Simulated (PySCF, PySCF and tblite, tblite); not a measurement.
# C₇H₁₃F: a path driven as ring inversion, and NMR exchange, part 3 of 4

PySCF and tblite. Atoms count from 0. The steps go on from the part before.

### 17 Single-point energy, minimum 3: PBE/pcSseg-1

The job: settings as JSON, then the geometry in Å.

```
{"job": {"kind": "sp", "xc": "PBE", "basis": "pcSseg-1", "pop": false}, "charge": 0, "multiplicity": 1}
C      2.269042     0.143710     0.432099
C      1.049146    -0.069723    -0.461243
C      0.184615     1.201765    -0.542124
C     -0.941805     1.170245     0.485901
C     -1.932771     0.050682     0.152548
C     -1.212094    -1.161909    -0.443230
F     -1.896714    -2.315253    -0.090415
C      0.221525    -1.253389     0.059242
H      2.918923     0.910360     0.016386
H      1.963372     0.455618     1.428293
H      2.840174    -0.777543     0.521562
H      1.403982    -0.309743    -1.469198
H     -0.254908     1.291546    -1.537631
H      0.812540     2.079352    -0.381093
H     -1.465586     2.127062     0.498799
H     -0.517610     1.017190     1.479106
H     -2.452178    -0.272995     1.056173
H     -2.685495     0.409493    -0.551084
H     -1.228993    -1.143881    -1.540489
H      0.205999    -1.256666     1.150509
H      0.661253    -2.197083    -0.267401
```

Output:

```text
coarse grid: 16752 points
cycle   1  E = -373.6857069753  dE =  5.917e-01  |g| = 7.446e-01  |ddm| = 4.010e+00
cycle   2  E = -373.4977353681  dE =  1.880e-01  |g| = 1.190e+00  |ddm| = 1.850e+00
cycle   3  E = -373.8172178873  dE = -3.195e-01  |g| = 8.995e-02  |ddm| = 1.201e+00
cycle   4  E = -373.8187294983  dE = -1.512e-03  |g| = 3.432e-02  |ddm| = 1.171e-01
cycle   5  E = -373.8189662015  dE = -2.367e-04  |g| = 1.078e-02  |ddm| = 3.255e-02
cycle   6  E = -373.8189876033  dE = -2.140e-05  |g| = 3.916e-03  |ddm| = 1.286e-02
cycle   7  E = -373.8189903235  dE = -2.720e-06  |g| = 9.931e-04  |ddm| = 4.309e-03
final grid: 159896 points
cycle   8  E = -373.8977621564  dE = -9.898e-05  |g| = 1.740e-02  |ddm| = 6.365e-02
cycle   9  E = -373.8976158066  dE =  1.463e-04  |g| = 3.084e-02  |ddm| = 4.017e-02
cycle  10  E = -373.8978350209  dE = -2.192e-04  |g| = 3.616e-03  |ddm| = 2.776e-02
cycle  11  E = -373.8978371691  dE = -2.148e-06  |g| = 7.796e-04  |ddm| = 3.928e-03
cycle  12  E = -373.8978372760  dE = -1.069e-07  |g| = 1.148e-04  |ddm| = 7.637e-04
cycle  13  E = -373.8978372784  dE = -2.415e-09  |g| = 5.100e-05  |ddm| = 1.590e-04
cycle  14  E = -373.8978372790  dE = -5.792e-10  |g| = 1.174e-05  |ddm| = 5.131e-05
converged SCF energy = -373.8978372790
```

Wall time 52 s (1 thread of Arm Neoverse N1, shared host); peak memory 0.54 GiB.

Key values: HOMO -6.95 eV, LUMO 0.37 eV; dipole 1.90 D.

Single-point energy, minimum 4: PBE/pcSseg-1:

The job: settings as JSON, then the geometry in Å.

```
{"job": {"kind": "sp", "xc": "PBE", "basis": "pcSseg-1", "pop": false}, "charge": 0, "multiplicity": 1}
C      2.412381     0.066308    -0.123585
C      0.909618     0.026993    -0.384580
C      0.239613     1.330798     0.079599
C     -1.230885     1.121528     0.460422
C     -1.857352     0.029581    -0.399120
C     -1.195004    -1.320339    -0.117240
F     -1.892881    -1.962978     0.896701
C      0.263399    -1.167491     0.316472
H      2.856851     0.935552    -0.602943
H      2.612093     0.122104     0.944367
H      2.894295    -0.826148    -0.516362
H      0.753967    -0.091871    -1.462632
H      0.313445     2.071146    -0.719103
H      0.778149     1.727538     0.942238
H     -1.782150     2.054994     0.338756
H     -1.311712     0.827564     1.508070
H     -2.923990    -0.060358    -0.187783
H     -1.740719     0.276664    -1.455148
H     -1.287517    -1.982392    -0.987827
H      0.289211    -1.015259     1.396953
H      0.814389    -2.083403     0.097875
```

Output:

```text
coarse grid: 16752 points
cycle   1  E = -373.6850794996  dE =  5.927e-01  |g| = 7.499e-01  |ddm| = 4.011e+00
cycle   2  E = -373.4877316296  dE =  1.973e-01  |g| = 1.214e+00  |ddm| = 1.833e+00
cycle   3  E = -373.8180269283  dE = -3.303e-01  |g| = 1.003e-01  |ddm| = 1.210e+00
cycle   4  E = -373.8197775248  dE = -1.751e-03  |g| = 4.238e-02  |ddm| = 1.217e-01
cycle   5  E = -373.8201230772  dE = -3.456e-04  |g| = 1.117e-02  |ddm| = 3.840e-02
cycle   6  E = -373.8201429593  dE = -1.988e-05  |g| = 4.886e-03  |ddm| = 1.440e-02
cycle   7  E = -373.8201476152  dE = -4.656e-06  |g| = 8.097e-04  |ddm| = 4.558e-03
final grid: 159896 points
cycle   8  E = -373.8994776220  dE = -9.085e-05  |g| = 1.705e-02  |ddm| = 6.160e-02
cycle   9  E = -373.8993407631  dE =  1.369e-04  |g| = 3.000e-02  |ddm| = 3.927e-02
cycle  10  E = -373.8995474001  dE = -2.066e-04  |g| = 3.363e-03  |ddm| = 2.679e-02
cycle  11  E = -373.8995492970  dE = -1.897e-06  |g| = 7.618e-04  |ddm| = 3.521e-03
cycle  12  E = -373.8995494009  dE = -1.039e-07  |g| = 1.102e-04  |ddm| = 7.383e-04
cycle  13  E = -373.8995494029  dE = -2.040e-09  |g| = 5.557e-05  |ddm| = 1.364e-04
cycle  14  E = -373.8995494036  dE = -6.853e-10  |g| = 9.105e-06  |ddm| = 4.975e-05
converged SCF energy = -373.8995494036
```

Wall time 52 s (1 thread of Arm Neoverse N1, shared host); peak memory 0.54 GiB.

Key values: HOMO -7.00 eV, LUMO 0.41 eV; dipole 1.79 D.

### 18 The path in numbers

The job: settings as JSON, then the geometry in Å.

```
{"job": {"smiles": "C[C@@H]1CCC[C@H](F)C1", "charge": 0, "mult": 1, "motion": "ring", "what": "6-membered ring", "atoms": [1, 2, 3, 4, 5, 7], "ring": [1, 2, 3, 4, 5, 7], "study": "path", "level": {"kind": "nmr", "xc": "PBE", "basis": "pcSseg-1"}, "fields": [360, 700, 900], "first": 5, "seed": 453, "kind": "path"}, "charge": 0, "multiplicity": 1}
C      2.421323    -0.248586     0.063741
C      0.960283    -0.114339    -0.355510
C      0.389502     1.239412     0.071099
C     -1.075790     1.370443    -0.335221
C     -1.904441     0.245436     0.276447
C     -1.338113    -1.099937    -0.157183
F     -2.075842    -2.118542     0.427029
C      0.122252    -1.240759     0.251172
H      3.020171     0.542604    -0.381223
H      2.513371    -0.180977     1.145615
H      2.825360    -1.206308    -0.255641
H      0.900443    -0.187377    -1.447724
H      0.971328     2.042580    -0.385322
H      0.475582     1.339451     1.155403
H     -1.156404     1.328372    -1.424127
H     -1.468492     2.334676    -0.007963
H     -1.870057     0.303996     1.366405
H     -2.948200     0.321249    -0.033355
H     -1.453943    -1.237580    -1.240834
H      0.185035    -1.203967     1.341034
H      0.497712    -2.212906    -0.074312
```

Output:

```text
stationary points (kcal/mol above the start)
  n  kind          group   xTB      DFT    lowest mode
  0  minimum      C1       0.00     0.00     142.9
  1  saddle       C1       8.93    10.69    -114.0
  2  intermediate C1       5.34     5.85      85.5
  3  intermediate C1       6.16     7.41      78.8
  4  saddle       C1       8.99     9.70     -95.4
  5  intermediate C1       5.02     6.92      78.8
  6  intermediate C1       4.71     5.96      73.1
  7  saddle       C1       9.78    11.29    -122.3
  8  minimum      C1       2.42     1.41     123.3

GFN2-xTB energies: T/K, barrier G, reaction G (kcal/mol), k forward, k back (1/s)
 150.00     9.92     2.66     0.0102       77.5
 200.00    10.01     2.69       41.7   3.65e+04
 250.00    10.13     2.73   5.85e+03   1.42e+06
 298.15    10.28     2.77   1.39e+05   1.48e+07
 350.00    10.46     2.81   1.55e+06   8.86e+07
 400.00    10.66     2.86   8.72e+06   3.18e+08
 500.00    11.10     2.96   9.54e+07   1.87e+09

PBE/pcSseg-1 + D3(BJ) energies: T/K, barrier G, reaction G (kcal/mol), k forward, k back (1/s)
 150.00    11.43     1.65   6.48e-05     0.0167
 200.00    11.52     1.68      0.948       65.5
 250.00    11.64     1.72        287   9.12e+03
 298.15    11.78     1.76   1.12e+04   2.17e+05
 350.00    11.97     1.80   1.84e+05   2.45e+06
 400.00    12.16     1.85   1.35e+06   1.39e+07
 500.00    12.60     1.95   2.17e+07   1.54e+08
```

Barriers by level (kcal/mol; entropies in cal/(mol K)). Zero-point and thermal terms come from xTB in every row. ΔG‡ leaves symmetry out; the rate counts one path and all 3 saddles; effective ΔG‡, where given, is the barrier that would give that rate by Eyring's equation alone:

```
                level    ΔE‡  with zero-point    ΔH‡   ΔS‡  ΔG‡ (298 K)  ΔE of reaction  k at 298 K (1/s)  effective ΔG‡
             GFN2-xTB   9.78             9.90   9.48  -2.7        10.28            2.42           1.4e+05          10.44
PBE/pcSseg-1 + D3(BJ)  11.29            11.41  10.98  -2.7        11.78            1.41           1.1e+04          11.93
```

Sites that the driver pairs across this motion, and where their lines would merge (no couplings; faster rotations or exchange between molecules can average them sooner):

```
 nucleus        sites: shielding (ppm)  proton frequency (MHz)  spread (Hz)  coalescence (K)  lines at 298 K
$^{19}$F    F6: 352.0; F6 (end): 358.8                     900         5761        not given               –
$^{13}$C    C3: 153.3; C3 (end): 163.1                     900         2227        not given               –
$^{13}$C    C7: 134.5; C7 (end): 141.2                     900         1524        not given               –
$^{13}$C    C1: 144.8; C1 (end): 149.2                     900          990        not given               –
 $^{1}$H  H13: 30.92; H13 (end): 29.93                     900          892        not given               –
 $^{1}$H  H19: 30.61; H19 (end): 29.64                     900          869        not given               –
$^{13}$C      C5: 83.2; C5 (end): 87.0                     900          864        not given               –
 $^{1}$H  H16: 30.32; H16 (end): 29.44                     900          791        not given               –
```

A dash: the driver gave no coalescence for this row (it judged the minor form too scarce).

Rows that set an atom against itself at the end compare its shielding in the two forms.

### 19 Shieldings, start: PBE0/cc-pVDZ

The job: settings as JSON, then the geometry in Å.

```
{"job": {"kind": "nmr", "xc": "PBE0", "basis": "cc-pVDZ", "pop": false}, "charge": 0, "multiplicity": 1}
C      2.421323    -0.248586     0.063741
C      0.960283    -0.114339    -0.355510
C      0.389502     1.239412     0.071099
C     -1.075790     1.370443    -0.335221
C     -1.904441     0.245436     0.276447
C     -1.338113    -1.099937    -0.157183
F     -2.075842    -2.118542     0.427029
C      0.122252    -1.240759     0.251172
H      3.020171     0.542604    -0.381223
H      2.513371    -0.180977     1.145615
H      2.825360    -1.206308    -0.255641
H      0.900443    -0.187377    -1.447724
H      0.971328     2.042580    -0.385322
H      0.475582     1.339451     1.155403
H     -1.156404     1.328372    -1.424127
H     -1.468492     2.334676    -0.007963
H     -1.870057     0.303996     1.366405
H     -2.948200     0.321249    -0.033355
H     -1.453943    -1.237580    -1.240834
H      0.185035    -1.203967     1.341034
H      0.497712    -2.212906    -0.074312
```

Output:

```text
coarse grid: 16752 points
cycle   1  E = -373.9339304489  dE =  9.072e-01  |g| = 5.810e-01  |ddm| = 8.042e+00
cycle   2  E = -373.9099290803  dE =  2.400e-02  |g| = 7.137e-01  |ddm| = 2.086e+00
cycle   3  E = -374.0070290021  dE = -9.710e-02  |g| = 6.013e-02  |ddm| = 1.058e+00
cycle   4  E = -374.0075793601  dE = -5.504e-04  |g| = 3.110e-02  |ddm| = 1.303e-01
cycle   5  E = -374.0077888795  dE = -2.095e-04  |g| = 6.057e-03  |ddm| = 5.302e-02
cycle   6  E = -374.0077967008  dE = -7.821e-06  |g| = 1.934e-03  |ddm| = 1.110e-02
final grid: 159896 points
cycle   7  E = -374.0213311567  dE = -5.485e-05  |g| = 1.194e-02  |ddm| = 8.678e-02
cycle   8  E = -374.0213049307  dE =  2.623e-05  |g| = 1.630e-02  |ddm| = 4.556e-02
cycle   9  E = -374.0213664259  dE = -6.150e-05  |g| = 1.378e-03  |ddm| = 2.490e-02
cycle  10  E = -374.0213667790  dE = -3.532e-07  |g| = 3.220e-04  |ddm| = 2.454e-03
cycle  11  E = -374.0213667980  dE = -1.892e-08  |g| = 6.501e-05  |ddm| = 5.166e-04
cycle  12  E = -374.0213667988  dE = -8.791e-10  |g| = 2.389e-05  |ddm| = 1.243e-04
converged SCF energy = -374.0213667988

GIAO shielding tensors (ppm)
atom      isotropic    diamagn.    paramagn.     s11        s22        s33       span
  0 C      174.209     245.371     -71.162    158.089    165.789    198.748     40.658
  1 C      163.276     246.074     -82.798    156.756    161.907    171.165     14.409
  2 C      161.689     246.999     -85.309    152.162    160.644    172.262     20.101
  3 C      171.710     246.911     -75.201    164.988    168.964    181.178     16.189
  4 C      162.292     247.118     -84.826    153.440    163.171    170.263     16.823
  5 C      107.220     245.913    -138.693     71.891     90.555    159.215     87.324
  6 F      378.681     467.926     -89.245    362.986    372.975    400.082     37.097
  7 C      153.919     247.729     -93.810    137.433    151.853    172.470     35.037
  8 H       30.661      29.303       1.358     26.365     28.296     37.323     10.957
  9 H       31.032      30.643       0.389     27.616     29.209     36.271      8.655
 10 H       30.728      29.280       1.448     26.433     28.322     37.428     10.996
 11 H       30.492      33.796      -3.304     26.912     29.566     34.998      8.087
 12 H       30.148      31.365      -1.217     25.307     29.469     35.669     10.362
 13 H       31.008      33.384      -2.376     27.377     30.146     35.500      8.124
 14 H       30.540      31.841      -1.301     26.750     28.538     36.332      9.582
 15 H       29.930      29.112       0.818     24.695     28.039     37.055     12.360
 16 H       30.481      31.819      -1.338     27.872     28.417     35.153      7.281
 17 H       29.644      28.662       0.982     25.521     27.890     35.521     10.000
 18 H       27.248      31.799      -4.551     23.998     28.085     29.662      5.665
 19 H       30.707      33.361      -2.654     27.945     30.067     34.108      6.164
 20 H       29.644      31.316      -1.672     25.424     29.207     34.301      8.877
```

Wall time 46 s (1 thread of Arm Neoverse N1, shared host); peak memory 0.9 GiB.

This run: HOMO -8.22 eV, LUMO 1.78 eV; dipole 1.91 D.

### 20 Single-point energy, saddle of leg 5: PBE0/cc-pVDZ

The job: settings as JSON, then the geometry in Å.

```
{"job": {"kind": "sp", "xc": "PBE0", "basis": "cc-pVDZ", "pop": false}, "charge": 0, "multiplicity": 1}
C      2.201688     0.153520     0.504771
C      1.059477     0.037774    -0.507366
C      0.184496     1.298609    -0.456614
C     -0.997435     1.138198     0.487103
C     -1.914780     0.071672    -0.090468
C     -1.227467    -1.289281    -0.109230
F     -1.518037    -1.921242     1.099093
C      0.303840    -1.292200    -0.265967
H      2.816406     1.024910     0.288566
H      1.808340     0.252141     1.514064
H      2.838739    -0.727538     0.466881
H      1.511169    -0.007667    -1.504070
H     -0.202535     1.519854    -1.454500
H      0.802146     2.145085    -0.152023
H     -1.535566     2.082935     0.580256
H     -0.659344     0.839410     1.480107
H     -2.828169    -0.024507     0.499465
H     -2.195655     0.346612    -1.108926
H     -1.694408    -1.932251    -0.866433
H      0.683211    -1.728526     0.660366
H      0.563885    -1.987508    -1.065076
```

Output:

```text
coarse grid: 16752 points
cycle   1  E = -373.9118864229  dE =  8.904e-01  |g| = 5.954e-01  |ddm| = 8.026e+00
cycle   2  E = -373.8766523468  dE =  3.523e-02  |g| = 7.639e-01  |ddm| = 2.084e+00
cycle   3  E = -373.9883176569  dE = -1.117e-01  |g| = 6.352e-02  |ddm| = 1.075e+00
cycle   4  E = -373.9889628796  dE = -6.452e-04  |g| = 3.141e-02  |ddm| = 1.348e-01
cycle   5  E = -373.9891753001  dE = -2.124e-04  |g| = 6.465e-03  |ddm| = 5.300e-02
cycle   6  E = -373.9891841975  dE = -8.897e-06  |g| = 1.859e-03  |ddm| = 1.114e-02
final grid: 159896 points
cycle   7  E = -374.0024605939  dE = -4.503e-05  |g| = 1.195e-02  |ddm| = 7.953e-02
cycle   8  E = -374.0024342991  dE =  2.629e-05  |g| = 1.626e-02  |ddm| = 4.476e-02
cycle   9  E = -374.0024960201  dE = -6.172e-05  |g| = 1.178e-03  |ddm| = 2.450e-02
cycle  10  E = -374.0024962709  dE = -2.508e-07  |g| = 3.283e-04  |ddm| = 2.060e-03
cycle  11  E = -374.0024962905  dE = -1.961e-08  |g| = 6.011e-05  |ddm| = 4.855e-04
cycle  12  E = -374.0024962913  dE = -7.554e-10  |g| = 2.211e-05  |ddm| = 1.163e-04
converged SCF energy = -374.0024962913
```

It took 24 s on 1 thread of Arm Neoverse N1, shared host; peak memory 0.67 GiB.

Key values: HOMO -8.18 eV, LUMO 1.55 eV; dipole 1.74 D.

### 21 Shieldings, end: PBE0/cc-pVDZ

The job: settings as JSON, then the geometry in Å.

```
{"job": {"kind": "nmr", "xc": "PBE0", "basis": "cc-pVDZ", "pop": false}, "charge": 0, "multiplicity": 1}
C      1.884580     0.021814     0.812256
C      1.106477     0.054891    -0.501800
C      0.214267     1.295344    -0.614476
C     -0.975655     1.231687     0.337215
C     -1.826499     0.000646     0.041769
C     -0.996427    -1.273702     0.145495
F     -0.677355    -1.500291     1.475330
C      0.270878    -1.216227    -0.703782
H      2.460840     0.937142     0.930565
H      1.223521    -0.084050     1.665744
H      2.574900    -0.819053     0.816385
H      1.840520     0.094421    -1.316484
H     -0.156434     1.373968    -1.640212
H      0.807035     2.188093    -0.406188
H     -1.585072     2.130961     0.227940
H     -0.626409     1.189155     1.369164
H     -2.660022    -0.060710     0.744128
H     -2.233134     0.060203    -0.969587
H     -1.597963    -2.145923    -0.148814
H      0.880875    -2.094319    -0.482343
H     -0.043300    -1.277472    -1.748074
```

Output:

```text
coarse grid: 16752 points
cycle   1  E = -373.9294716443  dE =  9.084e-01  |g| = 5.857e-01  |ddm| = 8.031e+00
cycle   2  E = -373.8944797812  dE =  3.499e-02  |g| = 7.495e-01  |ddm| = 2.069e+00
cycle   3  E = -374.0046894896  dE = -1.102e-01  |g| = 6.223e-02  |ddm| = 1.077e+00
cycle   4  E = -374.0052967906  dE = -6.073e-04  |g| = 2.944e-02  |ddm| = 1.239e-01
cycle   5  E = -374.0054765923  dE = -1.798e-04  |g| = 6.803e-03  |ddm| = 5.067e-02
cycle   6  E = -374.0054859056  dE = -9.313e-06  |g| = 1.929e-03  |ddm| = 1.102e-02
final grid: 159896 points
cycle   7  E = -374.0186363642  dE = -5.860e-05  |g| = 1.160e-02  |ddm| = 9.168e-02
cycle   8  E = -374.0186115266  dE =  2.484e-05  |g| = 1.577e-02  |ddm| = 4.400e-02
cycle   9  E = -374.0186701123  dE = -5.859e-05  |g| = 1.040e-03  |ddm| = 2.384e-02
cycle  10  E = -374.0186703020  dE = -1.896e-07  |g| = 3.564e-04  |ddm| = 1.934e-03
cycle  11  E = -374.0186703245  dE = -2.254e-08  |g| = 6.681e-05  |ddm| = 5.265e-04
cycle  12  E = -374.0186703254  dE = -9.177e-10  |g| = 2.035e-05  |ddm| = 1.192e-04
converged SCF energy = -374.0186703254

GIAO shielding tensors (ppm)
atom      isotropic    diamagn.    paramagn.     s11        s22        s33       span
  0 C      177.423     246.622     -69.200    156.445    177.635    198.188     41.743
  1 C      167.176     244.247     -77.071    164.988    167.325    169.215      4.226
  2 C      164.187     245.933     -81.747    158.672    161.640    172.247     13.575
  3 C      179.880     246.041     -66.161    172.310    180.394    186.934     14.624
  4 C      163.735     247.582     -83.848    156.034    164.445    170.725     14.691
  5 C      110.541     241.603    -131.062     75.100     93.289    163.234     88.133
  6 F      386.234     475.046     -88.813    340.921    395.003    422.777     81.856
  7 C      160.659     247.939     -87.280    154.125    161.486    166.366     12.241
  8 H       31.034      30.196       0.839     26.653     28.447     38.003     11.350
  9 H       29.852      32.575      -2.723     25.510     30.865     33.181      7.671
 10 H       30.739      30.005       0.734     26.746     28.381     37.090     10.344
 11 H       29.820      31.024      -1.204     26.037     27.202     36.222     10.185
 12 H       30.228      31.860      -1.632     26.282     28.385     36.017      9.735
 13 H       30.114      30.904      -0.790     25.964     28.293     36.084     10.120
 14 H       30.403      29.313       1.091     25.227     28.265     37.718     12.490
 15 H       29.718      32.582      -2.864     26.920     28.306     33.929      7.009
 16 H       29.680      28.960       0.721     25.615     27.468     35.958     10.343
 17 H       30.481      31.149      -0.668     27.343     27.960     36.140      8.797
 18 H       26.843      28.828      -1.984     23.522     25.973     31.035      7.512
 19 H       29.838      30.831      -0.993     26.192     28.224     35.099      8.907
 20 H       30.247      31.754      -1.507     26.882     27.898     35.961      9.080
```

It took 47 s on 1 thread of Arm Neoverse N1, shared host; peak memory 0.85 GiB.

Key values: HOMO -8.13 eV, LUMO 1.56 eV; dipole 1.59 D.

[end of part 3 of 4]
